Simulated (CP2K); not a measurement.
**SiH2O2F2 (SMILES O[Si](O)(F)F): BLYP-D3(BJ)/DZVP-MOLOPT-SR-GTH (core potential)**

What is the energy change on altering one bond length of SiH2O2F2 at BLYP-D3(BJ)/DZVP-MOLOPT-SR-GTH (core potential)? 

The calculation is run with CP2K 2026.2.

2 further runs of the same task are left out: 1 that didn't finish, 1 set aside as unsound or not needed.

### Step 1. Starting point

SiH2O2F2 has 7 atoms, charge 0, and is taken as a singlet. SMILES: `O[Si](O)(F)F`. The shape is that of a PBE0-D4/def2-TZVP optimisation. This is one conformer, not always the lowest.

Bond lengths: O1–Si2 1.609 Å, Si2–O3 1.609 Å, Si2–F4 1.583 Å, Si2–F5 1.583 Å, O1–H6 0.957 Å, O3–H7 0.957 Å. Angles: O1–Si2–O3 107.3°, O1–Si2–F4 112.2°, O1–Si2–F5 110.1°, O3–Si2–F4 110.1°, O3–Si2–F5 112.2°, F4–Si2–F5 104.9°, Si2–O1–H6 118.9°, Si2–O3–H7 118.9°.

### Step 2. A single-point energy at BLYP-D3(BJ)/DZVP-MOLOPT-SR-GTH (core potential)

Input file qs.inp:

```
&FORCE_EVAL
 METHOD QUICKSTEP
 &DFT
  BASIS_SET_FILE_NAME BASIS_MOLOPT
  POTENTIAL_FILE_NAME GTH_POTENTIALS
  CHARGE 0
  MULTIPLICITY 1
  &QS
   METHOD GPW
   EPS_DEFAULT 1.0E-10
  &END
  &MGRID
   CUTOFF 400
   REL_CUTOFF 50
   NGRIDS 4
  &END
  &POISSON
   PERIODIC NONE
   POISSON_SOLVER MULTIPOLE
  &END
  &SCF
   SCF_GUESS ATOMIC
   EPS_SCF 1.0E-06
   MAX_SCF 80
   ADDED_MOS 5
   &DIAGONALIZATION
    ALGORITHM STANDARD
   &END
   &MIXING
    METHOD BROYDEN_MIXING
    ALPHA 0.3
    NBUFFER 8
   &END
  &END
  &XC
   &XC_FUNCTIONAL BLYP
   &END
   &VDW_POTENTIAL
    POTENTIAL_TYPE PAIR_POTENTIAL
    &PAIR_POTENTIAL
     TYPE DFTD3(BJ)
     PARAMETER_FILE_NAME dftd3.dat
     REFERENCE_FUNCTIONAL BLYP
     R_CUTOFF 15
    &END
   &END
  &END
  &PRINT
   &MOMENTS
    PERIODIC F
    REFERENCE COM
    MAX_MOMENT 1
   &END
   &MO ON
    ENERGIES T
    OCCUPATION_NUMBERS T
    NDIGITS 6
    &EACH
     QS_SCF 0
    &END
    ADD_LAST NUMERIC
   &END
   &HIRSHFELD OFF
   &END
  &END
 &END
 &SUBSYS
  &CELL
   ABC [angstrom] 10.8 9.4 9.1
   PERIODIC NONE
  &END
  &COORD
   O     -1.123000     0.443800     0.890500
   Si    -0.011100    -0.018100    -0.177300
   O      1.321200    -0.386600     0.646700
   F     -0.483500    -1.262700    -1.033600
   F      0.238000     1.131800    -1.236100
   H     -1.829300     1.022300     0.602200
   H      1.948900    -0.998500     0.262000
  &END
  &TOPOLOGY
   &CENTER_COORDINATES
   &END
  &END
  &KIND O
   BASIS_SET DZVP-MOLOPT-SR-GTH-q6
   POTENTIAL GTH-BLYP-q6
  &END
  &KIND Si
   BASIS_SET DZVP-MOLOPT-SR-GTH-q4
   POTENTIAL GTH-BLYP-q4
  &END
  &KIND F
   BASIS_SET DZVP-MOLOPT-SR-GTH-q7
   POTENTIAL GTH-BLYP-q7
  &END
  &KIND H
   BASIS_SET DZVP-MOLOPT-SR-GTH-q1
   POTENTIAL GTH-BLYP-q1
  &END
 &END
&END
&GLOBAL
 PROJECT_NAME qs
 RUN_TYPE ENERGY
 PRINT_LEVEL MEDIUM
&END
```

Launch:

```
$ OMP_NUM_THREADS=1 cp2k.psmp qs.inp > qs.out
```

What it wrote:

```text
CP2K| version string:                                       CP2K version 2026.2
[...]
 GLOBAL| Method name                                                        CP2K
[...]
 GLOBAL| Run type                                                         ENERGY
[...]
 DFT| Spin restricted Kohn-Sham (RKS) calculation                            RKS
 DFT| Multiplicity                                                             1
[...]
 DFT| Charge                                                                   0
[...]
 FUNCTIONAL| BECKE88:
 FUNCTIONAL| LYP:
[...]
 QS| Method:                                                                 GPW
[...]
 QS| Density cutoff [a.u.]:                                                200.0
[...]
 QS| Relative density cutoff [a.u.]:                                        25.0
[...]
                             - Atoms:                                          7
[...]
                             - Spherical basis functions:                     75
[...]
 Number of electrons:                                                         32
[...]
     1 NoMix/Diag. 0.30E+00    2.0     1.59472586       -85.5168974139 -8.55E+01
[...]
    44 Broy./Diag. 0.30E+00    2.6     0.00000083       -85.8380981923 -1.94E-06
  *** SCF run converged in    44 steps ***
[...]
  Overlap energy of the core charge distribution:               0.00000010322033
  Self energy of the core charge distribution:               -225.79844666688706
  Core Hamiltonian energy:                                     63.99517943344618
  Hartree energy:                                              94.40625562305155
  Exchange-correlation energy:                                -18.43252411420071
  Dispersion energy:                                           -0.00856257094474
  Total energy:                                               -85.83809819231446
[...]
                     Mulliken Population Analysis
 #  Atom  Element  Kind  Atomic population                           Net charge
       1     O        1          6.337406                             -0.337406
       2     Si       2          3.016882                              0.983118
       3     O        1          6.338114                             -0.338114
       4     F        3          7.311333                             -0.311333
       5     F        3          7.310613                             -0.310613
       6     H        4          0.842770                              0.157230
       7     H        4          0.842883                              0.157117
 # Total charge                             32.000000                 -0.000000
[...]
  Dipole moment [Debye]
    X= -0.3438457E-01 Y= -0.1154060E-01 Z= -0.2392990E+00  Total=      0.2420320
 ENERGY| Total FORCE_EVAL ( QS ) energy [hartree]            -85.838098192314462
[...]
```

Run time: 2 min. Hardware: 1 thread of Intel Xeon at 2.70GHz, shared host; peak memory 1.5 GiB.

### Step 3. The distorted shape

Input file mol.inp:

```
&GLOBAL
   PROJECT mol
   RUN_TYPE ENERGY
   PRINT_LEVEL MEDIUM
&END GLOBAL

&FORCE_EVAL
   METHOD Quickstep
   &DFT
      BASIS_SET_FILE_NAME BASIS_MOLOPT
      POTENTIAL_FILE_NAME GTH_POTENTIALS
      &QS
         METHOD GPW
         EPS_DEFAULT 1.0E-10
      &END QS
      &MGRID
         CUTOFF 400
         REL_CUTOFF 50
         NGRIDS 4
      &END MGRID
      &POISSON
         PERIODIC NONE
         POISSON_SOLVER MULTIPOLE
      &END POISSON
      &SCF
         SCF_GUESS ATOMIC
         EPS_SCF 1.0E-06
         MAX_SCF 100
         ADDED_MOS 3
         &DIAGONALIZATION
            ALGORITHM STANDARD
         &END DIAGONALIZATION
         &MIXING
            METHOD BROYDEN_MIXING
            ALPHA 0.3
            NBUFFER 8
         &END MIXING
      &END SCF
      &XC
         &XC_FUNCTIONAL BLYP
         &END XC_FUNCTIONAL
         &VDW_POTENTIAL
            POTENTIAL_TYPE PAIR_POTENTIAL
            &PAIR_POTENTIAL
               TYPE DFTD3(BJ)
               PARAMETER_FILE_NAME dftd3.dat
               REFERENCE_FUNCTIONAL BLYP
               R_CUTOFF 15
            &END PAIR_POTENTIAL
         &END VDW_POTENTIAL
      &END XC
      &PRINT
         &MOMENTS
            PERIODIC F
            REFERENCE COM
            MAX_MOMENT 1
         &END MOMENTS
         &MO ON
            ENERGIES T
            OCCUPATION_NUMBERS T
            NDIGITS 6
            &EACH
               QS_SCF 0
            &END EACH
            ADD_LAST NUMERIC
         &END MO
         &HIRSHFELD OFF
         &END HIRSHFELD
      &END PRINT
   &END DFT
   &SUBSYS
      &CELL
         ABC 11 9.5 9.1
         PERIODIC NONE
      &END CELL
      &COORD
         UNIT bohr
         O     -1.7217994     0.5107401     1.8462227
         Si     0.3793871    -0.3621244    -0.1716268
         O      2.8970692    -1.0584885     1.3855075
         F     -0.5133195    -2.7140776    -1.7897993
         F      0.8501179     1.8108716    -2.1724688
         H     -3.4568760     1.9318670     1.1379931
         H      4.0832503    -2.2148119     0.6585299
      &END COORD
      &TOPOLOGY
         &CENTER_COORDINATES
         &END CENTER_COORDINATES
      &END TOPOLOGY
      &KIND O
         BASIS_SET DZVP-MOLOPT-SR-GTH-q6
         POTENTIAL GTH-BLYP-q6
      &END KIND
      &KIND Si
         BASIS_SET DZVP-MOLOPT-SR-GTH-q4
         POTENTIAL GTH-BLYP-q4
      &END KIND
      &KIND F
         BASIS_SET DZVP-MOLOPT-SR-GTH-q7
         POTENTIAL GTH-BLYP-q7
      &END KIND
      &KIND H
         BASIS_SET DZVP-MOLOPT-SR-GTH-q1
         POTENTIAL GTH-BLYP-q1
      &END KIND
   &END SUBSYS
&END FORCE_EVAL
```

Launch:

```
$ OMP_NUM_THREADS=1 cp2k.psmp -i mol.inp > mol.out 2>&1
```

What it wrote (excerpt; [...] marks lines left out):

```text
CP2K| version string:                                       CP2K version 2026.2
[...]
 GLOBAL| Method name                                                        CP2K
[...]
 GLOBAL| Run type                                                         ENERGY
[...]
 DFT| Spin restricted Kohn-Sham (RKS) calculation                            RKS
 DFT| Multiplicity                                                             1
[...]
 DFT| Charge                                                                   0
[...]
 FUNCTIONAL| BECKE88:
 FUNCTIONAL| LYP:
[...]
 QS| Method:                                                                 GPW
[...]
 QS| Density cutoff [a.u.]:                                                200.0
[...]
 QS| Relative density cutoff [a.u.]:                                        25.0
[...]
                             - Atoms:                                          7
[...]
                             - Spherical basis functions:                     75
[...]
 Number of electrons:                                                         32
[...]
     1 NoMix/Diag. 0.30E+00    1.8     1.58751022       -85.4251458688 -8.54E+01
[...]
    94 Broy./Diag. 0.30E+00    2.8     0.00000085       -85.7952440874  1.01E-06
  *** SCF run converged in    94 steps ***
[...]
  Overlap energy of the core charge distribution:               0.00000007234175
  Self energy of the core charge distribution:               -225.79844666688706
  Core Hamiltonian energy:                                     63.66396586654400
  Hartree energy:                                              94.67683295749235
  Exchange-correlation energy:                                -18.32884033565908
  Dispersion energy:                                           -0.00875598122735
  Total energy:                                               -85.79524408739539
[...]
                     Mulliken Population Analysis
 #  Atom  Element  Kind  Atomic population                           Net charge
       1     O        1          6.468967                             -0.468967
       2     Si       2          3.028165                              0.971835
       3     O        1          6.336739                             -0.336739
[...]
  Dipole moment [Debye]
    X= -0.3892746E+00 Y=  0.2593264E+00 Z= -0.2650155E+00  Total=      0.5376040
 ENERGY| Total FORCE_EVAL ( QS ) energy [hartree]            -85.795244087395389
[...]
```

Wall time 4.5 min (1 thread of Intel Xeon at 2.70GHz, shared host); peak memory 1.5 GiB.

### Step 4. Results

At BLYP-D3(BJ)/DZVP-MOLOPT-SR-GTH (core potential):

| quantity | value |
| --- | --- |
| first shape: total energy | -85.83810 Eh |
| first shape: dipole moment | 0.24 D |
| first shape: HOMO energy | -8.39 eV |
| first shape: LUMO energy | 1.29 eV |
| first shape: HOMO–LUMO gap | 9.69 eV |
| first shape: dispersion energy | -22.48 kJ/mol |
| distorted shape: total energy | -85.79524 Eh |
| distorted shape: dipole moment | 0.54 D |
| distorted shape: HOMO energy | -8.11 eV |
| distorted shape: LUMO energy | -1.30 eV |
| distorted shape: HOMO–LUMO gap | 6.82 eV |
| distorted shape: dispersion energy | -22.99 kJ/mol |
| energy change with the O1–H6 bond stretched from 0.957 to 1.245 Å | 1.166 eV |

With the O1–H6 bond stretched from 0.957 to 1.245 Å the energy rises by 1.17 eV (113 kJ/mol). The first shape isn't relaxed at this level, so the change isn't measured from a minimum.
